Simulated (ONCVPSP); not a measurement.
# Bi: generating and testing an ONCV potential

Aim: build the potential from the settings below, then test how well it stands in for the atom: other configurations, scattering, ghost states and the plane-wave cutoff that it needs.

Method: ONCVPSP 4.0.1, LDA (Perdew-Zunger), scalar-relativistic.

## 1. Settings

The settings as typed:

```
element                 : bismuth (Bi, Z = 83)
type                    : optimised norm-conserving Vanderbilt (ONCV)
frozen core             : [Xe] 4f14
valence charge          : 15
reference configuration : 5d10 6s1 6p4
partial waves           : 6s: rc 1.60 bohr, ncon 4, nbas 9, qcut 3.9 1/bohr, 2 projectors, debl 1.6 Ha; 6p: rc 2.50 bohr, ncon 4, nbas 8, qcut 3.9 1/bohr, 2 projectors, debl 0.9 Ha; 5d: rc 1.75 bohr, ncon 4, nbas 8, qcut 7.5 1/bohr, 2 projectors, debl 1.3 Ha; f scattering state at 0.18 Ha: rc 2.15 bohr, ncon 3, nbas 7, qcut 5.3 1/bohr, 2 projectors, debl 1.9 Ha
local potential         : polynomial inside 1.10 bohr (lpopt 5, dvloc0 0 Ha)
core correction         : Teter function, fcfact 2.5, rcfact 1.45
```

## 2. Generating the potential

Bi.dat reads:

```
# ATOM AND REFERENCE CONFIGURATION
# atsym  z   nc   nv     iexc    psfile
  Bi 83.00   12    3        3      upf
#
#   n    l    f
    1    0    2.00
    2    0    2.00
    2    1    6.00
    3    0    2.00
    3    1    6.00
    3    2   10.00
    4    0    2.00
    4    1    6.00
    4    2   10.00
    4    3   14.00
    5    0    2.00
    5    1    6.00
    5    2   10.00
    6    0    1.00
    6    1    4.00
#
# PSEUDOPOTENTIAL AND OPTIMIZATION
# lmax
    3
#
#   l,   rc,      ep,       ncon, nbas, qcut
    0    1.60    0.00    4    9    3.90
    1    2.50    0.00    4    8    3.90
    2    1.75    0.00    4    8    7.50
    3    2.15    0.18    3    7    5.30
#
# LOCAL POTENTIAL
# lloc, lpopt,  rc(5),   dvloc0
    4    5    1.10    0.00
#
# VANDERBILT-KLEINMAN-BYLANDER PROJECTORs
# l, nproj, debl
    0    2    1.60
    1    2    0.90
    2    2    1.30
    3    2    1.90
#
# MODEL CORE CHARGE
# icmod, fcfact, rcfact
    3    2.50    1.45
#
# LOG DERIVATIVE ANALYSIS
# epsh1, epsh2, depsh
   -3.00    5.00    0.02
#
# OUTPUT GRID
# rlmax, drl
    6.00    0.01
#
# TEST CONFIGURATIONS
# ncnf
    4
# nvcnf
#   n    l    f
    3
    5    2   10.00
    6    0    2.00
    6    1    3.00
#
    3
    5    2   10.00
    6    0    2.00
    6    1    2.00
#
    3
    5    2   10.00
    6    0    2.00
    6    1    1.00
#
    3
    5    2    9.00
    6    0    2.00
    6    1    4.00
#
```

Run with:

```
oncvpsp.x < Bi.dat > Bi.out
```

What the program wrote to Bi.out (without the consistency checks and plot data):

```text
ONCVPSP  (Optimized Norm-Conservinng Vanderbilt PSeudopotential)
scalar-relativistic version 4.0.1

#   n    l    f        energy (Ha)
    1    0    2.00    -3.3302186E+03
    2    0    2.00    -5.9844642E+02
    2    1    6.00    -5.1202067E+02
    3    0    2.00    -1.4449404E+02
    3    1    6.00    -1.1981224E+02
    3    2   10.00    -9.5013332E+01
    4    0    2.00    -3.3186717E+01
    4    1    6.00    -2.5099613E+01
    4    2   10.00    -1.5863384E+01
    4    3   14.00    -5.6856279E+00
    5    0    2.00    -5.8712796E+00
    5    1    6.00    -3.5896547E+00
    5    2   10.00    -1.0581483E+00
    6    0    1.00    -5.8053218E-01
    6    1    4.00    -1.9954345E-01

Reference configufation results
  iterations    21
  all-electron total energy (Ha)   -2.15189461D+04

Begin loop to  construct optimized pseudo wave functions
and semi-local pseudopoentials for all angular momenta

   Wellstate for l =  0  n =  7
     eigenvalue =   1.0195
     asymptotic potential =   1.5195
     half-point radius =  3.1500

Calculating optimized projector #   1

 for l=   0

    Fraction of norm inside rc  0.217368
    Optimizing pswf for qcut=   3.90 a_B^-1,  ecut=   7.60 Ha
    Residual kinetic energy error=  2.95D-03 Ha

    Energy error per electron        Cutoff
         Ha          eV             Ha
         0.01000     0.27211        5.15
         0.00100     0.02721       54.74
         0.00010     0.00272       93.71
         0.00001     0.00027      127.04

Calculating optimized projector #   2

 for l=   0

    Fraction of norm inside rc  0.133337
    Optimizing pswf for qcut=   3.90 a_B^-1,  ecut=   7.60 Ha
    Residual kinetic energy error=  3.19D-03 Ha

    Energy error per electron        Cutoff
         Ha          eV             Ha
         0.01000     0.27211        6.65
         0.00100     0.02721        8.69
         0.00010     0.00272       53.46
         0.00001     0.00027      122.02

   Wellstate for l =  1  n =  7
     eigenvalue =   0.7005
     asymptotic potential =   1.2005
     half-point radius =  4.4240

Calculating optimized projector #   1

 for l=   1

    Fraction of norm inside rc  0.390717
    Optimizing pswf for qcut=   3.91 a_B^-1,  ecut=   7.64 Ha
    Residual kinetic energy error=  8.48D-05 Ha

    Energy error per electron        Cutoff
         Ha          eV             Ha
         0.01000     0.27211        2.87
         0.00100     0.02721        5.71
         0.00010     0.00272        7.58
         0.00001     0.00027       26.50

Calculating optimized projector #   2

 for l=   1

    Fraction of norm inside rc  0.245502
    Optimizing pswf for qcut=   3.91 a_B^-1,  ecut=   7.64 Ha
    Residual kinetic energy error=  2.72D-04 Ha

    Energy error per electron        Cutoff
         Ha          eV             Ha
         0.01000     0.27211        4.56
         0.00100     0.02721        6.53
         0.00010     0.00272       10.57
         0.00001     0.00027       28.69

   Wellstate for l =  2  n =  6
     eigenvalue =   0.2419
     asymptotic potential =   0.7419
     half-point radius =  5.5425

Calculating optimized projector #   1

 for l=   2

    Fraction of norm inside rc  0.870608
    Optimizing pswf for qcut=   7.51 a_B^-1,  ecut=  28.19 Ha
    Residual kinetic energy error=  5.07D-05 Ha

    Energy error per electron        Cutoff
         Ha          eV             Ha
         0.01000     0.27211       19.54
         0.00100     0.02721       23.65
         0.00010     0.00272       27.16
         0.00001     0.00027       63.27

Calculating optimized projector #   2

 for l=   2

    Fraction of norm inside rc  0.045370
    Optimizing pswf for qcut=   7.51 a_B^-1,  ecut=  28.19 Ha
    Residual kinetic energy error=  1.05D-05 Ha

    Energy error per electron        Cutoff
         Ha          eV             Ha
         0.01000     0.27211       15.35
         0.00100     0.02721       20.72
         0.00010     0.00272       24.89
         0.00001     0.00027       28.39

   Wellstate for l =  3  n =  5
     eigenvalue =   0.1800
     asymptotic potential =   0.6800
     half-point radius = 13.5644

   Wellstate for l =  3  n =  7
     eigenvalue =   2.0800
     asymptotic potential =   2.5800
     half-point radius =  4.6634

Calculating optimized projector #   1

 for l=   3

    Fraction of norm inside rc  0.005788
    Optimizing pswf for qcut=   5.30 a_B^-1,  ecut=  14.02 Ha
    Residual kinetic energy error=  4.75D-06 Ha

    Energy error per electron        Cutoff
         Ha          eV             Ha
         0.01000     0.27211        1.34
         0.00100     0.02721        5.98
         0.00010     0.00272       10.07
         0.00001     0.00027       13.20

Calculating optimized projector #   2

 for l=   3

    Fraction of norm inside rc  0.174125
    Optimizing pswf for qcut=   5.30 a_B^-1,  ecut=  14.02 Ha
    Residual kinetic energy error=  9.15D-03 Ha

    Energy error per electron        Cutoff
         Ha          eV             Ha
         0.01000     0.27211       13.88
         0.00100     0.02721       27.26
         0.00010     0.00272       58.57
         0.00001     0.00027       88.70

Construct Vanderbilt / Kleinmman-Bylander projectors

B matrix Hermiticity error, ll=   0
   1   2    1.6687E-04

  Orthonormal projector coefficients  1.5730E+01  6.2607E+00

B matrix Hermiticity error, ll=   1
   1   2    6.3488E-05

  Orthonormal projector coefficients  6.8858E+00  4.7495E-01

B matrix Hermiticity error, ll=   2
   1   2    1.4504E-04

  Orthonormal projector coefficients  2.0784E+01  3.0648E+00

B matrix Hermiticity error, ll=   3
   1   2   -1.2956E-05

  Orthonormal projector coefficients  1.8666E+01 -3.1148E+00

Model core correction analysis
  based on d2Exc/dn_idn_j

d2excae - all-electron derivatives

   -1.923355D-02   -9.021673D-03   -4.065394D-03
   -9.021325D-03   -2.043014D-02   -1.569900D-02
   -4.065638D-03   -1.569915D-02   -1.857135D-02

d2excps - pseudofunction derivatives with no core correction

   -3.162769D-02   -1.178165D-02   -5.018365D-03
   -1.178150D-02   -2.165719D-02   -1.639721D-02
   -5.018095D-03   -1.639682D-02   -1.887822D-02

rms 2nd derivative error    4.387358E-03

rmatch, rhocmatch    1.0224   10.3704

Teter function model core charge with specified parameters

d2excps - pseudofunction derivatives with core correction

   -2.372142D-02   -1.041601D-02   -4.606752D-03
   -1.041565D-02   -2.094618D-02   -1.613808D-02
   -4.606428D-03   -1.613764D-02   -1.877809D-02

rms 2nd derivative error    1.676933E-03

Pseudoatom total energy  -70.837961

Diagnostic tests using Vanderbilt-Kleinman-Bylander pseudopotentials
  1 or more projectors used as specified by nproj input data

   l    rcore       rmatch      e in        delta e   norm test  slope test

   0   1.6013109   1.6499302  -0.5805322   0.0000015   1.0000732   1.0000547
run_diag: lschvkbbe ERROR   2   1   0  60  1.01946783E+00  8.67521043E-01
   0   1.6013109   1.6499302   1.0194678  -0.1519468   0.1072810   0.1285843

   1   2.5079808   2.5841285  -0.1995434  -0.0000004   1.0000330   1.0000479
   1   2.5079808   2.5841285   0.7004566   0.0000005   1.0001568   1.0001568

   2   1.7516421   1.8048257  -1.0581483   0.0000243   1.0001452   1.0001778
   2   1.7516421   1.8048257   0.2418517   0.0000689   1.0003856   1.0003856

   3   2.1596068   2.2251772   0.1800000  -0.0001460   0.9999857   0.9999857
   3   2.1596068   2.2251772   2.0800000  -0.0000458   1.0003348   1.0003348

 Testing for bound ghosts
   n   l    E NL Schr. Eq   E Basis Diag.   E Cutoff

       0                       -4.965452    134.87  WARNING - GHOST(-)
   1   0       -0.580531       -0.572086    134.87

       1                       -3.825195     47.89  WARNING - GHOST(-)
   2   1       -0.199544       -0.197470     47.89

   3   2       -1.058124       -1.058096    112.71

 Testing for highly-localized positive-energy ghosts
       l    <radius>/rc     E Basis Diag.   E Cutoff

       0        0.915109        7.278788    134.87  WARNING - GHOST(+)

       2        0.560697       35.817316    112.71  WARNING - GHOST(+)

Test configuration 0

   n   l     f        eae           eps        diff
   1   0  2.0000-3330.21856559
   2   0  2.0000 -598.44641507
   2   1  6.0000 -512.02067483
   3   0  2.0000 -144.49403571
   3   1  6.0000 -119.81223599
   3   2 10.0000  -95.01333186
   4   0  2.0000  -33.18671686
   4   1  6.0000  -25.09961300
   4   2 10.0000  -15.86338380
   4   3 14.0000   -5.68562794
   5   0  2.0000   -5.87127960
   5   1  6.0000   -3.58965465
   5   2 10.0000   -1.05814834   -1.05812407    2.43D-05
   6   0  1.0000   -0.58053218   -0.58053073    1.45D-06
   6   1  4.0000   -0.19954345   -0.19954385   -4.06D-07

    Total energies and differences
      AE_ref= -2.15189461D+04  AE_tst= -2.15189461D+04  dif=  0.00D+00
      PS_ref= -7.08379613D+01  PS_tst= -7.08379613D+01  dif= -1.14D-13
      PSP excitation error=  1.14D-13

Test configuration 1

   n   l     f        eae           eps        diff
   1   0  2.0000-3330.15322789
   2   0  2.0000 -598.38215092
   2   1  6.0000 -511.95653094
   3   0  2.0000 -144.42926115
   3   1  6.0000 -119.74748507
   3   2 10.0000  -94.94867581
   4   0  2.0000  -33.12180616
   4   1  6.0000  -25.03474068
   4   2 10.0000  -15.79857885
   4   3 14.0000   -5.62085733
   5   0  2.0000   -5.80730414
   5   1  6.0000   -3.52628579
   5   2 10.0000   -0.99893779   -0.99776169    1.18D-03
   6   0  2.0000   -0.54242547   -0.54225559    1.70D-04
   6   1  3.0000   -0.17545850   -0.17553126   -7.28D-05

    Total energies and differences
      AE_ref= -2.15189461D+04  AE_tst= -2.15193201D+04  dif= -3.74D-01
      PS_ref= -7.08379613D+01  PS_tst= -7.12119047D+01  dif= -3.74D-01
      PSP excitation error= -6.66D-05

Test configuration 2

   n   l     f        eae           eps        diff
   1   0  2.0000-3330.45649427
   2   0  2.0000 -598.68441808
   2   1  6.0000 -512.25888642
   3   0  2.0000 -144.73128079
   3   1  6.0000 -120.04951389
   3   2 10.0000  -95.25066446
   4   0  2.0000  -33.42367090
   4   1  6.0000  -25.33658715
   4   2 10.0000  -16.10038845
   4   3 14.0000   -5.92262837
   5   0  2.0000   -6.10859411
   5   1  6.0000   -3.82744590
   5   2 10.0000   -1.29858051   -1.29621614    2.36D-03
   6   0  2.0000   -0.82514744   -0.82492942    2.18D-04
   6   1  2.0000   -0.43065359   -0.43078072   -1.27D-04

    Total energies and differences
      AE_ref= -2.15189461D+04  AE_tst= -2.15190204D+04  dif= -7.44D-02
      PS_ref= -7.08379613D+01  PS_tst= -7.09120174D+01  dif= -7.41D-02
      PSP excitation error= -3.02D-04

Test configuration 3

   n   l     f        eae           eps        diff
   1   0  2.0000-3330.80904369
   2   0  2.0000 -599.03503919
   2   1  6.0000 -512.60967032
   3   0  2.0000 -145.08135005
   3   1  6.0000 -120.39959807
   3   2 10.0000  -95.60068611
   4   0  2.0000  -33.77335088
   4   1  6.0000  -25.68621827
   4   2 10.0000  -16.44993687
   4   3 14.0000   -6.27208281
   5   0  2.0000   -6.45679604
   5   1  6.0000   -4.17521276
   5   2 10.0000   -1.64324465   -1.63889132    4.35D-03
   6   0  2.0000   -1.14367484   -1.14334473    3.30D-04
   6   1  1.0000   -0.71841036   -0.71858035   -1.70D-04

    Total energies and differences
      AE_ref= -2.15189461D+04  AE_tst= -2.15184484D+04  dif=  4.98D-01
      PS_ref= -7.08379613D+01  PS_tst= -7.03395753D+01  dif=  4.98D-01
      PSP excitation error= -7.28D-04

Test configuration 4

psatom: WARNING lschvkbb convergence error n,l,iter=   1   0  15
ea(ii),et,emin,emax -5.888280E-01 -5.911668E-01 -5.911668E-01 -5.911668E-01
run_config: WARNING for fully non-local PS atom, stg. 1
 WARNING no output for configuration 5
```

Run time: 7.5 s. Hardware: 1 thread, shared host.

Partial waves on a coarse radial grid (AE all-electron, PS pseudo):

```
r (bohr)    5d AE   5d PS
   0.125   0.3035  0.0082
   0.250  -0.3850  0.0614
   0.375  -0.4625  0.1845
   0.500  -0.0448  0.3719
   0.625   0.4243  0.5899
   0.750   0.7637  0.7930
   0.875   0.9507  0.9420
   1.000   1.0167  1.0155
   1.125   1.0024  1.0140
   1.250   0.9409  0.9547
   1.375   0.8555  0.8636
   1.500   0.7613  0.7635
   1.625   0.6672  0.6673
   1.750   0.5783  0.5782
   1.875   0.4972  0.4972
   2.000   0.4249  0.4249
   2.125   0.3614  0.3614
   2.250   0.3063  0.3062
   2.375   0.2588  0.2588
   2.500   0.2182  0.2182
   2.625   0.1837  0.1836
   2.750   0.1543  0.1543
   2.875   0.1295  0.1295
   3.000   0.1086  0.1086
   3.125   0.0910  0.0910
   3.250   0.0762  0.0762
```

Densities times 4π (e/bohr³); a dash where the program caps the true core:

```csv
r (bohr),pseudo valence,true core,model core
0.125,0.04441,–,25.35
0.375,2.433,–,21.15
0.625,8.969,–,14.63
0.875,11.75,21.27,8.27
1.125,8.438,6.126,3.72
1.375,4.394,1.563,1.27
1.625,2.234,0.3717,0.3002
1.875,1.251,0.08575,0.03889
2.125,0.7704,0.01961,0.0009179
2.375,0.5034,0.004481,0.0004341
2.625,0.3394,0.001029,0.0003391
2.875,0.2325,0.0002372,1.619e-05
3.125,0.1605,5.503e-05,1.737e-05
```

## 3. Transferability, from the output's test configurations

1 test gave no usable energy difference (5d9 6s2 6p4).

The tests as a table, with energies relative to 5d10 6s1 6p4.

| valence configuration | charge | ΔE all-electron (eV) | error AE − PS (meV) |
| --- | --- | --- | --- |
| 5d10 6s2 6p3 | 0 | -10.177 | -1.8 |
| 5d10 6s2 6p2 | +1 | -2.023 | -8.2 |
| 5d10 6s2 6p1 | +2 | 13.542 | -20 |

## 4. Scattering by logarithmic derivatives

Taken from the files of the generation run. The phase is arctan(r·R′/R) of the radial function R, unwrapped, with energies in Ha. A pole is an energy at which the radial function vanishes at the test radius. The pseudo phase is shifted by a multiple of π to meet the all-electron one at the reference energy. Levels narrower than the energy grid can be missing from the poles. The last column is the largest difference on the grid between −0.5 and +0.5 Ha.

| channel | radius (bohr) | reference (Ha) | poles AE | poles PS | window around the reference with phases within 0.05 rad (Ha) | largest difference near zero (rad) |
| --- | --- | --- | --- | --- | --- | --- |
| s | 1.62 | -0.58 | 4.55 | 4.54 | the whole range | 0.000 |
| p | 2.54 | -0.20 | 0.97 | 0.97, 4.52 | below 2.4 | 0.000 |
| d | 1.77 | -1.06 | -0.45 | -0.45 | the whole range | 0.000 |
| f | 2.19 | 0.18 | 1.80 | 1.80 | below 3.2 | 0.000 |

Phases (rad) along the scan:

```
E (Ha)    f AE    f PS    d AE    d PS
 -2.98   1.359   1.359   1.169   1.169
 -2.54   1.340   1.341   1.065   1.065
 -2.10   1.316   1.317   0.831   0.831
 -1.66   1.284   1.284   0.062   0.063
 -1.22   1.237   1.237  -1.071  -1.071
 -0.78   1.162   1.162  -1.446  -1.446
 -0.34   1.019   1.020  -1.602  -1.602
  0.10   0.658   0.657  -1.702  -1.702
  0.54  -0.392  -0.392  -1.790  -1.790
  0.98  -1.179  -1.178  -1.891  -1.891
  1.42  -1.446  -1.445  -2.035  -2.035
  1.86  -1.586  -1.586  -2.289  -2.289
  2.30  -1.705  -1.705  -2.812  -2.810
  2.74  -1.869  -1.864  -3.579  -3.576
  3.18  -2.287  -2.238  -4.068  -4.066
  3.62  -3.642  -3.430  -4.301  -4.299
  4.06  -4.298  -4.202  -4.427  -4.425
  4.50  -4.485  -4.425  -4.506  -4.504
  4.94  -4.574  -4.524  -4.560  -4.558
```

## 5. Convergence and ghost test

From the same output: the cutoffs (Ha) at which the residual kinetic energy of the hardest occupied pseudo-wave falls to 1 and 0.1 mHa per electron are 55 Ha and 94 Ha.

The program's own ghost test: GHOST(-) flagged for s at -135.1 eV, p at -104.1 eV; GHOST(+) flagged for s at 198.1 eV, d at 974.6 eV.

Cutoff (Ha) at which the first wave of each channel reaches a given error (Ha per electron):

```
  error      s     p     d     f
1.0e-02    5.2   2.9  19.5   1.3
3.2e-03    7.6   4.7  21.8   3.4
1.0e-03   54.7   5.7  23.7   6.0
3.2e-04   85.7   6.6  25.5   8.2
1.0e-04   93.7   7.6  27.2  10.1
3.2e-05  103.2  12.1  32.6  11.6
1.0e-05  127.0  26.5  63.3  13.2
```

## 6. Outcome

| quantity | value |
| --- | --- |
| cutoffs for 1 and 0.1 mHa per electron, occupied waves | 55 Ha and 94 Ha |
| bound ghosts | s at -135.12 eV, p at -104.09 eV |
| GHOST(+) flags | s at 198 eV, d at 975 eV |
| largest test error (AE − PS) | -20 meV, for 5d10 6s2 6p1 (1 test unsolved) |
| largest phase difference near zero energy, channels read | 0.000 rad |
| rms error of d²Exc/dn², without and with the model core | 4.39 and 1.68 mHa |

In words: It has a bound ghost (s, p), a state that the atom doesn't have, and that rules the file out. The worst unpolarised test, 5d10 6s2 6p1, is off by 20 meV on 13.5 eV; by total energies transferability rates as good where solved. Atomic tests can pass in spite of a ghost, since they solve only for the levels asked. Of the tests 1 gave no usable energy difference, which is a warning in itself. It counts as hard, with 55 Ha needed at the looser tolerance. At the looser tolerance the 6s wave is the slowest; 5d needs 24 Ha. Near zero energy the phases of the channels with partial waves agree within 0.001 rad. The program also flags highly localised states, GHOST(+) (s, d).
